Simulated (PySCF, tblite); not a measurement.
**C₃H₁₆AlNO₃Si₃, a small molecule taken as a stand-in for a surface group (Si site with back bonds C[SiH3], C[SiH3], OC): infrared bands, NMR shifts and electronic excitations**

Aim: the infrared bands, NMR shifts and electronic excitations of `CO[Si](C[SiH3])(C[SiH3])[NH][Al]([OH])[OH]`.

Programs: tblite 0.8.0 and PySCF 2.14.0. All values are calculated, for the isolated system unless a continuum is named. Atoms count from 0, parts from 1.

## (1) Starting point

27 atoms, charge 0, multiplicity 1; geometry: distance geometry start.

## (2) Relaxing the cluster with GFN1-xTB

The job: settings as JSON, then the geometry in Å.

```
{"job": {"kind": "relax", "xc": "GFN1-xTB", "basis": "xTB"}, "charge": 0, "multiplicity": 1}
Si    -0.895160     0.103509     0.090957
C     -2.010989     0.007096    -1.384821
Si    -3.308934    -1.256519    -1.074458
C      0.302653     1.485479    -0.146340
Si    -0.550678     2.968150    -0.730167
O     -1.873350     0.448461     1.542412
C     -2.931341     1.358811     1.599523
N     -0.010935    -1.459281     0.308009
Al     1.169317    -1.562260     1.796817
O      0.674927    -2.769235     3.145609
O      2.999810    -1.478074     1.418709
H     -1.446276    -0.238344    -2.220593
H     -2.436622     0.918164    -1.542615
H     -3.296611    -1.623480     0.299066
H     -4.580321    -0.727830    -1.437557
H     -3.063353    -2.411330    -1.882079
H      0.802883     1.670878     0.756956
H      1.012823     1.169720    -0.860715
H     -0.198236     3.249877    -2.078566
H     -0.159979     4.092400     0.098434
H     -1.958333     2.786607    -0.630044
H     -2.736229     2.137542     0.950729
H     -3.813247     0.878911     1.280082
H     -3.025865     1.709563     2.578884
H      0.301579    -1.921411    -0.563853
H      1.286204    -3.335036     3.619960
H      3.701993    -1.866184     1.941997
```

Level: GFN1-xTB geometry optimisation, gas phase.

On the command line:

```console
> OMP_NUM_THREADS=1 python cluster_run.py task.json out
```

The driver reads the jobs from task.json and runs them one after another.

Log:

```text
step      E/eV     max force
  0   -1068.78995    3.836
  1   -1069.67556    2.197
  2   -1070.11800    1.387
  3   -1070.28812    1.099
  4   -1070.49446    0.747
  5   -1070.54365    0.496
  6   -1070.60395    0.871
  7   -1070.66286    0.966
  8   -1070.73094    0.599
  9   -1070.76059    0.422
 10   -1070.78244    0.404
 11   -1070.80784    0.600
 12   -1070.84135    0.591
 13   -1070.87338    0.361
 14   -1070.89853    0.300
 15   -1070.91937    0.438
 16   -1070.94117    0.560
 17   -1070.96730    0.484
 18   -1070.98759    0.285
 19   -1070.99918    0.201
 20   -1071.00884    0.218
 21   -1071.01924    0.217
 22   -1071.02759    0.217
 23   -1071.03368    0.218
 24   -1071.03849    0.173
 25   -1071.04520    0.203
 26   -1071.05290    0.238
 27   -1071.06109    0.198
 28   -1071.06780    0.155
 29   -1071.07431    0.205
 30   -1071.08117    0.265
 31   -1071.08858    0.259
 32   -1071.09575    0.205
 33   -1071.10264    0.235
 34   -1071.11005    0.193
 35   -1071.11743    0.223
 36   -1071.12313    0.147
 37   -1071.12747    0.203
 38   -1071.13061    0.188
 39   -1071.13427    0.143
 40   -1071.13797    0.137
 41   -1071.14121    0.159
 42   -1071.14392    0.188
 43   -1071.14819    0.165
 44   -1071.15195    0.153
 45   -1071.15480    0.135
 46   -1071.15683    0.130
 47   -1071.15895    0.140
 48   -1071.16117    0.105
 49   -1071.16292    0.094
 50   -1071.16417    0.085
 51   -1071.16537    0.112
 52   -1071.16712    0.106
 53   -1071.16949    0.126
 54   -1071.17206    0.149
 55   -1071.17449    0.113
 56   -1071.17630    0.080
 57   -1071.17782    0.060
 58   -1071.17907    0.082
 59   -1071.18014    0.076
 60   -1071.18129    0.069
 61   -1071.18286    0.098
 62   -1071.18525    0.114
 63   -1071.18836    0.143
 64   -1071.19127    0.123
 65   -1071.19355    0.091
 66   -1071.19567    0.097
 67   -1071.19821    0.122
 68   -1071.20108    0.150
 69   -1071.20359    0.144
 70   -1071.20552    0.102
 71   -1071.20745    0.091
 72   -1071.21045    0.126
 73   -1071.21425    0.156
 74   -1071.21773    0.148
 75   -1071.21902    0.223
 76   -1071.22264    0.102
 77   -1071.22573    0.107
 78   -1071.23074    0.210
 79   -1071.23686    0.252
 80   -1071.24393    0.255
 81   -1071.25092    0.184
 82   -1071.25659    0.152
 83   -1071.26136    0.200
 84   -1071.26643    0.204
 85   -1071.26800    0.278
 86   -1071.27704    0.187
 87   -1071.28066    0.150
 88   -1071.28819    0.125
 89   -1071.29255    0.142
 90   -1071.29714    0.110
 91   -1071.29934    0.095
 92   -1071.30109    0.079
 93   -1071.30295    0.098
 94   -1071.30550    0.115
 95   -1071.30839    0.124
 96   -1071.31124    0.101
 97   -1071.31394    0.088
 98   -1071.31592    0.073
 99   -1071.31820    0.092
100   -1071.32011    0.100
101   -1071.32192    0.105
102   -1071.32372    0.097
103   -1071.32546    0.097
104   -1071.32711    0.104
105   -1071.32879    0.106
106   -1071.33039    0.092
107   -1071.33238    0.091
108   -1071.33428    0.115
109   -1071.33629    0.102
110   -1071.33798    0.071
111   -1071.33952    0.075
112   -1071.34064    0.097
113   -1071.34158    0.058
114   -1071.34249    0.057
115   -1071.34369    0.096
116   -1071.34491    0.099
117   -1071.34618    0.064
118   -1071.34720    0.072
119   -1071.34819    0.074
120   -1071.34933    0.099
121   -1071.35053    0.088
122   -1071.35165    0.064
123   -1071.35253    0.059
124   -1071.35328    0.068
125   -1071.35402    0.088
126   -1071.35476    0.065
127   -1071.35543    0.067
128   -1071.35605    0.057
129   -1071.35666    0.068
130   -1071.35757    0.052
131   -1071.35833    0.079
132   -1071.35937    0.075
133   -1071.36044    0.080
134   -1071.36165    0.081
135   -1071.36293    0.094
136   -1071.36425    0.095
137   -1071.36543    0.070
138   -1071.36635    0.065
139   -1071.36709    0.106
140   -1071.36791    0.120
141   -1071.36906    0.093
142   -1071.36998    0.065
143   -1071.37070    0.058
144   -1071.37131    0.078
145   -1071.37190    0.078
146   -1071.37244    0.064
147   -1071.37295    0.045
148   -1071.37346    0.048
149   -1071.37407    0.067
150   -1071.37484    0.068
151   -1071.37576    0.070
152   -1071.37658    0.072
153   -1071.37729    0.069
154   -1071.37790    0.049
155   -1071.37855    0.051
156   -1071.37926    0.059
157   -1071.38013    0.071
158   -1071.38110    0.074
159   -1071.38206    0.067
160   -1071.38291    0.064
161   -1071.38373    0.062
162   -1071.38445    0.058
163   -1071.38524    0.083
164   -1071.38617    0.102
165   -1071.38727    0.102
166   -1071.38840    0.063
167   -1071.38935    0.062
168   -1071.39008    0.082
169   -1071.39073    0.055
170   -1071.39152    0.077
171   -1071.39249    0.093
172   -1071.39349    0.114
173   -1071.39472    0.100
174   -1071.39565    0.058
175   -1071.39647    0.055
176   -1071.39723    0.064
177   -1071.39808    0.066
178   -1071.39897    0.068
179   -1071.39992    0.067
180   -1071.40090    0.088
181   -1071.40187    0.090
182   -1071.40284    0.077
183   -1071.40390    0.079
184   -1071.40498    0.067
185   -1071.40560    0.070
186   -1071.40625    0.049
187   -1071.40678    0.068
188   -1071.40725    0.057
189   -1071.40768    0.051
190   -1071.40807    0.041
191   -1071.40832    0.052
192   -1071.40867    0.050
193   -1071.40915    0.055
194   -1071.40957    0.059
195   -1071.40992    0.050
196   -1071.41022    0.040
197   -1071.41052    0.048
198   -1071.41090    0.048
199   -1071.41123    0.046
200   -1071.41154    0.036
201   -1071.41154    0.036
202   -1071.41726    0.079
203   -1071.41981    0.158
204   -1071.42198    0.112
205   -1071.42441    0.254
206   -1071.42876    0.248
207   -1071.43173    0.228
208   -1071.43298    0.214
209   -1071.43093    0.540
210   -1071.43563    0.525
211   -1071.42119    0.931
212   -1071.43852    0.337
213   -1071.44424    0.123
214   -1071.44422    0.215
215   -1071.44750    0.198
216   -1071.44796    0.322
217   -1071.44264    0.431
218   -1071.45077    0.279
219   -1071.44947    0.343
220   -1071.45331    0.144
221   -1071.45177    0.228
222   -1071.45550    0.155
223   -1071.43815    0.680
224   -1071.45362    0.313
225   -1071.44768    0.374
226   -1071.45724    0.088
227   -1071.45650    0.184
228   -1071.45839    0.092
229   -1071.45745    0.232
230   -1071.45945    0.062
231   -1071.45910    0.104
232   -1071.46003    0.033
233   -1071.45957    0.110
234   -1071.46042    0.028
235   -1071.46034    0.062
236   -1071.46067    0.029
237   -1071.46061    0.041
238   -1071.46074    0.017
239   -1071.46069    0.036
240   -1071.46076    0.011
241   -1071.46077    0.012
242   -1071.46078    0.009
243   -1071.46080    0.008
```

Relaxation path:

```
step  energy from step 0 (eV)  largest force (eV/Å)
   0                   0.0000                3.8354
  10                  -1.9925                0.4037
  20                  -2.2189                0.2186
  30                  -2.2912                0.2650
  40                  -2.3480                0.1368
  50                  -2.3742                0.0848
  60                  -2.3913                0.0684
  70                  -2.4156                0.1019
  80                  -2.4540                0.2550
  90                  -2.5072                0.1095
 100                  -2.5302                0.1004
 110                  -2.5480                0.0707
 120                  -2.5594                0.0986
 130                  -2.5676                0.0519
 140                  -2.5780                0.1201
 150                  -2.5849                0.0674
 160                  -2.5930                0.0639
 170                  -2.6016                0.0772
 180                  -2.6110                0.0878
 190                  -2.6181                0.0405
 200                  -2.6216                0.0358
 210                  -2.6457                0.5247
 220                  -2.6634                0.1445
 230                  -2.6695                0.0622
 240                  -2.6708                0.0111
 243                  -2.6708                0.0073
```

Close pairs (by a distance rule), those that changed most:

```
   bond  before (Å)  after (Å)  change (Å)
 Si0–O5       1.784      1.604      -0.180
 Al8–O9       1.876      1.697      -0.179
Al8–O10       1.871      1.699      -0.172
 Si0–C1       1.853      1.960      +0.107
 Si0–C3       1.844      1.946      +0.102
 N7–Al8       1.903      1.802      -0.100
 C1–H12       1.018      1.105      +0.087
 C3–Si4       1.808      1.887      +0.079
```

## (3) Harmonic vibrations: GFN1-xTB

The job: settings as JSON, then the geometry in Å.

```
{"job": {"kind": "ir", "xc": "GFN1-xTB", "basis": "xTB"}, "charge": 0, "multiplicity": 1}
Si     0.325717     0.468427    -0.189787
C     -0.971549    -0.405944    -1.370066
Si    -1.726554    -2.019356    -0.760361
C      1.054180     2.035140    -1.084790
Si    -0.142888     3.054993    -2.126893
O     -0.472786     0.944208     1.117081
C     -1.094039     1.157337     2.359734
N      1.649121    -0.572591     0.228748
Al     1.645269    -2.058513     1.248955
O      0.765401    -2.127000     2.698670
O      2.736653    -3.282794     0.805978
H     -0.481840    -0.581744    -2.344301
H     -1.773820     0.323348    -1.584512
H     -2.517973    -1.820116     0.447345
H     -2.605941    -2.602297    -1.765322
H     -0.685263    -3.008010    -0.464416
H      1.514870     2.673005    -0.310301
H      1.896423     1.716074    -1.722727
H     -0.565450     2.318532    -3.308257
H      0.498343     4.279646    -2.585642
H     -1.330247     3.435090    -1.378353
H     -0.983801     2.205235     2.660679
H     -2.161780     0.919321     2.292050
H     -0.635831     0.516886     3.123436
H      2.403197    -0.670525    -0.444132
H      0.611622    -2.749057     3.405153
H      3.048968    -4.149294     1.052029
```

Method: GFN1-xTB harmonic vibrations, gas phase.

Log:

```text
mode    cm-1     km/mol
  1      17.7      1.65
  2      28.5      0.49
  3      36.0      0.53
  4      41.7      1.06
  5      57.1      0.87
  6      60.4      0.06
  7      70.3      0.01
  8      93.0      3.57
  9     103.3      2.68
 10     110.7      1.11
 11     128.0      3.93
 12     143.6      9.37
 13     147.5      0.89
 14     165.0      4.48
 15     176.3     46.68
 16     186.3     21.73
 17     197.7     37.15
 18     215.3      4.85
 19     262.8    247.02
 20     279.8     86.70
 21     302.0    115.00
 22     320.0    219.28
 23     329.6    227.07
 24     379.7    125.90
 25     415.2    188.83
 26     433.6      1.01
 27     444.1      5.72
 28     469.8      9.22
 29     515.4     23.57
 30     529.9     24.03
 31     597.8    170.28
 32     633.5    164.57
 33     646.4    421.66
 34     648.6    341.12
 35     690.4    213.88
 36     720.8    285.62
 37     748.0    283.36
 38     751.4    118.15
 39     753.4    409.36
 40     830.7    354.28
 41     841.0    468.17
 42     844.7    382.10
 43     856.5    369.62
 44     866.9    251.41
 45     874.1    141.05
 46     881.8    174.62
 47     889.7     31.80
 48     902.9     14.78
 49     975.8    460.29
 50     990.7    232.69
 51     996.4    263.24
 52    1182.4      0.02
 53    1186.0      0.04
 54    1279.2    354.67
 55    1374.9      8.71
 56    1375.4      7.33
 57    1442.6      6.42
 58    1468.9      7.52
 59    1475.0      4.66
 60    2100.4    309.97
 61    2171.2    295.15
 62    2181.1    238.25
 63    2187.3    332.92
 64    2195.9    233.68
 65    2200.6    248.76
 66    2858.2     16.84
 67    2870.7     10.63
 68    2875.5     26.35
 69    2885.2     24.28
 70    2981.2     39.31
 71    3013.2     22.61
 72    3021.4     26.21
 73    3361.7      6.37
 74    3740.6     26.33
 75    3745.5     53.87
```

The strongest bands and the atoms that carry them:

```
cm⁻¹  km/mol                         atoms
 646   421.7    C3 17 %, H18 11 %, C1 11 %
 753   409.4   Al8 46 %, O9 27 %, O10 17 %
 841   468.2  H20 37 %, H18 36 %, H19 19 %
 845   382.1   N7 36 %, H24 21 %, Si0 16 %
 856   369.6  H15 43 %, H13 29 %, H14 23 %
 976   460.3   H24 34 %, N7 13 %, H17 10 %
```

## (4) Nuclear shieldings: PBE0/pcSseg-1

Same as in step 3 but for these lines:

```diff
@@ -1,2 +1,2 @@
-{"job": {"kind": "ir", "xc": "GFN1-xTB", "basis": "xTB"}, "charge": 0, "multiplicity": 1}
+{"job": {"kind": "nmr", "xc": "PBE0", "basis": "pcSseg-1"}, "charge": 0, "multiplicity": 1}
 Si     0.325717     0.468427    -0.189787
```

Level: GIAO PBE0/pcSseg-1 NMR shielding, non-relativistic, gas phase.

Log:

```text
coarse grid: 24000 points
cycle   1  E = -1514.0584636451  dE =  7.876e-01  |g| = 1.344e+00  |ddm| = 4.707e+00
cycle   2  E = -1513.6521730396  dE =  4.063e-01  |g| = 1.983e+00  |ddm| = 2.397e+00
cycle   3  E = -1514.3884658746  dE = -7.363e-01  |g| = 1.382e-01  |ddm| = 1.622e+00
cycle   4  E = -1514.3911855552  dE = -2.720e-03  |g| = 7.256e-02  |ddm| = 1.458e-01
cycle   5  E = -1514.3923380385  dE = -1.152e-03  |g| = 1.493e-02  |ddm| = 6.312e-02
cycle   6  E = -1514.3923777732  dE = -3.973e-05  |g| = 5.382e-03  |ddm| = 1.481e-02
cycle   7  E = -1514.3923839426  dE = -6.169e-06  |g| = 1.043e-03  |ddm| = 5.059e-03
final grid: 211864 points
cycle   8  E = -1514.4823330768  dE = -3.330e-05  |g| = 1.397e-02  |ddm| = 2.930e-02
cycle   9  E = -1514.4822885618  dE =  4.452e-05  |g| = 2.081e-02  |ddm| = 2.252e-02
cycle  10  E = -1514.4823702588  dE = -8.170e-05  |g| = 1.525e-03  |ddm| = 1.409e-02
cycle  11  E = -1514.4823707629  dE = -5.041e-07  |g| = 2.734e-04  |ddm| = 1.476e-03
cycle  12  E = -1514.4823707773  dE = -1.440e-08  |g| = 1.131e-04  |ddm| = 3.116e-04
cycle  13  E = -1514.4823707798  dE = -2.538e-09  |g| = 2.890e-05  |ddm| = 9.613e-05
cycle  14  E = -1514.4823707800  dE = -1.542e-10  |g| = 7.042e-06  |ddm| = 2.483e-05
converged SCF energy = -1514.4823707800

GIAO shielding tensors (ppm)
atom      isotropic    diamagn.    paramagn.     s11        s22        s33       span
  0 Si     378.687     882.928    -504.242    370.077    378.721    387.262     17.185
  1 C      183.993     264.101     -80.107    172.386    185.849    193.745     21.359
  2 Si     429.152     881.974    -452.823    403.985    409.101    474.370     70.385
  3 C      184.920     260.817     -75.897    172.801    181.690    200.270     27.469
  4 Si     428.784     879.583    -450.799    403.095    408.205    475.053     71.958
  5 O      311.544     403.781     -92.237    242.765    335.348    356.520    113.755
  6 C      129.642     242.781    -113.138    101.222    103.566    184.140     82.918
  7 N      235.223     326.221     -90.998    206.732    238.407    260.530     53.799
  8 Al     475.535     796.812    -321.278    413.216    471.108    542.280    129.064
  9 O      323.970     388.470     -64.499    297.365    308.127    366.420     69.055
 10 O      326.603     387.110     -60.506    302.141    303.750    373.918     71.778
 11 H       31.845      34.853      -3.008     27.300     30.402     37.831     10.531
 12 H       31.273      35.097      -3.825     26.087     30.235     37.496     11.409
 13 H       27.893      31.597      -3.704     24.613     26.567     32.500      7.887
 14 H       27.811      29.762      -1.951     23.878     25.194     34.362     10.485
 15 H       28.047      32.000      -3.953     23.686     28.500     31.953      8.267
 16 H       31.273      32.282      -1.009     26.387     29.683     37.750     11.363
 17 H       31.828      32.951      -1.123     26.604     30.989     37.891     11.288
 18 H       28.146      29.636      -1.490     24.231     27.505     32.702      8.471
 19 H       27.938      28.103      -0.164     24.056     25.262     34.496     10.440
 20 H       28.067      29.681      -1.614     24.296     27.176     32.728      8.432
 21 H       27.487      28.586      -1.099     22.600     25.113     34.748     12.148
 22 H       27.428      30.223      -2.794     23.066     24.944     34.276     11.210
 23 H       26.980      29.794      -2.814     21.425     26.279     33.237     11.813
 24 H       31.576      34.003      -2.427     23.364     29.767     41.596     18.232
 25 H       29.938      31.272      -1.334     21.590     22.347     45.877     24.288
 26 H       29.658      30.666      -1.008     21.174     21.596     46.203     25.029
```

Run time: 2.9 min. Hardware: 1 thread of AMD EPYC 7R43, shared host; peak memory 1.6 GiB.

No reference compound was run at this level, so shieldings alone are listed.

```
atoms                              environment  σ (ppm)
   C6                  carbon bonded to O, 3 H    129.6
   C1               carbon bonded to 2 Si, 2 H    184.0
   C3               carbon bonded to 2 Si, 2 H    184.9
  H23         hydrogen on a carbon bonded to O    26.98
  H22         hydrogen on a carbon bonded to O    27.43
  H21         hydrogen on a carbon bonded to O    27.49
  H14        hydrogen on a silicon bonded to C    27.81
  H13        hydrogen on a silicon bonded to C    27.89
  H19        hydrogen on a silicon bonded to C    27.94
  H15        hydrogen on a silicon bonded to C    28.05
  H20        hydrogen on a silicon bonded to C    28.07
  H18        hydrogen on a silicon bonded to C    28.15
  H26       hydrogen on an oxygen bonded to Al    29.66
  H25       hydrogen on an oxygen bonded to Al    29.94
  H12      hydrogen on a carbon bonded to 2 Si    31.27
  H16      hydrogen on a carbon bonded to 2 Si    31.27
  H24  hydrogen on a nitrogen bonded to Al, Si    31.58
  H17      hydrogen on a carbon bonded to 2 Si    31.83
  H11      hydrogen on a carbon bonded to 2 Si    31.84
  Si0              silicon bonded to 2 C, N, O    378.7
  Si4                 silicon bonded to C, 3 H    428.8
  Si2                 silicon bonded to C, 3 H    429.2
   O5                   oxygen bonded to C, Si    311.5
   O9                   oxygen bonded to Al, H    324.0
  O10                   oxygen bonded to Al, H    326.6
   N7             nitrogen bonded to Al, Si, H    235.2
  Al8               aluminium bonded to N, 2 O    475.5
```

Charges from the same density, by scheme (e):

```
atoms  Mulliken    IAO  Hirshfeld  ESP fit
  Si0      1.39   1.35       0.46     0.72
   C1     -0.91  -0.85      -0.26    -0.55
  Si2      0.47   0.62       0.31     0.41
   C3     -0.89  -0.84      -0.25    -0.68
  Si4      0.47   0.61       0.30     0.54
   O5     -0.68  -0.65      -0.22    -0.17
   C6      0.02  -0.18      -0.02    -0.33
   N7     -0.92  -0.98      -0.39    -0.94
  Al8      1.21   1.27       0.64     1.25
   O9     -0.67  -0.83      -0.40    -0.89
  O10     -0.67  -0.83      -0.41    -0.92
```

Mayer bond orders: Si0–C1 0.82, C1–Si2 0.95, Si0–C3 0.84, C3–Si4 0.94, Si0–O5 1.00, O5–C6 0.85, Si0–N7 0.93, N7–Al8 0.92, Al8–O9 0.92, Al8–O10 0.95.

The fields below are evaluated on a grid from the run's orbitals.

Frontier orbitals at PBE0/pcSseg-1, with the share of their density that lies nearest to each atom:

```
orbital  energy (eV)                                                      lies on
   HOMO        -7.13                                    N7 32 %; C1 16 %; C3 12 %
   LUMO        -0.24  Al8 22 %; H15, H25 about 10 % each; O9, O10 about 10 % each
```

ELF in a plane through or near 5 of the atoms.

Values, 10 rows by 14 columns:
```
0.00 0.00 0.00 0.00 0.00 0.00 0.00 0.00 0.00 0.00 0.00 0.00 0.00 0.00
0.00 0.00 0.00 0.00 0.00 0.00 0.00 0.00 0.00 0.00 0.00 0.00 0.00 0.00
0.00 0.00 0.00 0.00 0.00 0.00 0.01 0.01 0.00 0.00 0.00 0.00 0.00 0.00
0.00 0.00 0.00 0.00 0.00 0.00 0.00 0.00 0.00 0.10 0.18 0.00 0.00 0.00
0.00 0.00 0.24 0.03 0.51 0.95 0.03 0.08 0.28 0.25 0.55 0.02 0.00 0.00
0.00 0.42 1.00 0.73 0.52 0.36 0.21 0.76 0.85 0.18 0.38 0.11 0.00 0.00
0.00 0.02 0.65 0.10 0.28 0.99 0.02 0.86 0.62 0.35 0.28 0.96 0.10 0.00
0.00 0.00 0.00 0.00 0.00 0.01 0.00 0.00 0.00 0.15 0.38 0.13 0.00 0.00
0.00 0.00 0.00 0.00 0.00 0.00 0.00 0.00 0.00 0.00 0.00 0.00 0.00 0.00
0.00 0.00 0.00 0.00 0.00 0.00 0.00 0.00 0.00 0.00 0.00 0.00 0.00 0.00
```
The map spans 14.9 Å across and 12.2 Å up, centred on the molecule. Atoms in the plane (x, y in Å): O10 (3.6, -1.5), H16 (-2.2, 0.5), H17 (-2.0, -1.2), H24 (0.7, -1.3), H26 (4.6, -1.8).

log10 of the density (e/Å³) in the same plane.

Ten even steps from '0' (-4.0) to '9' (1.3):
```
0000000000000000000000000000
0000000000000000000000000000
0000000000000000000000000000
0000000000011111000000000000
0000000000012222110000000000
0000000000012222111111000000
0000001122222322223443200000
0001222234433333334554310000
0012333456654444445554310000
0123555567765567665554320000
0134565567765678767665421000
0124555567765578766787642000
0023344456654567656798752000
0011222334443345445677642000
0000011112211112123454420000
0000000000000000001222100000
0000000000000000000000000000
0000000000000000000000000000
0000000000000000000000000000
0000000000000000000000000000
```
The map spans 14.9 Å across and 12.2 Å up, centred on the molecule. Atoms in the plane (x, y in Å): O10 (3.6, -1.5), H16 (-2.2, 0.5), H17 (-2.0, -1.2), H24 (0.7, -1.3), H26 (4.6, -1.8).

On the surface of density 0.002 e/bohr³ the electrostatic potential runs from -1.20 V near O10 to 2.07 V near Al8.

(Part 1 of 2 ends here.)
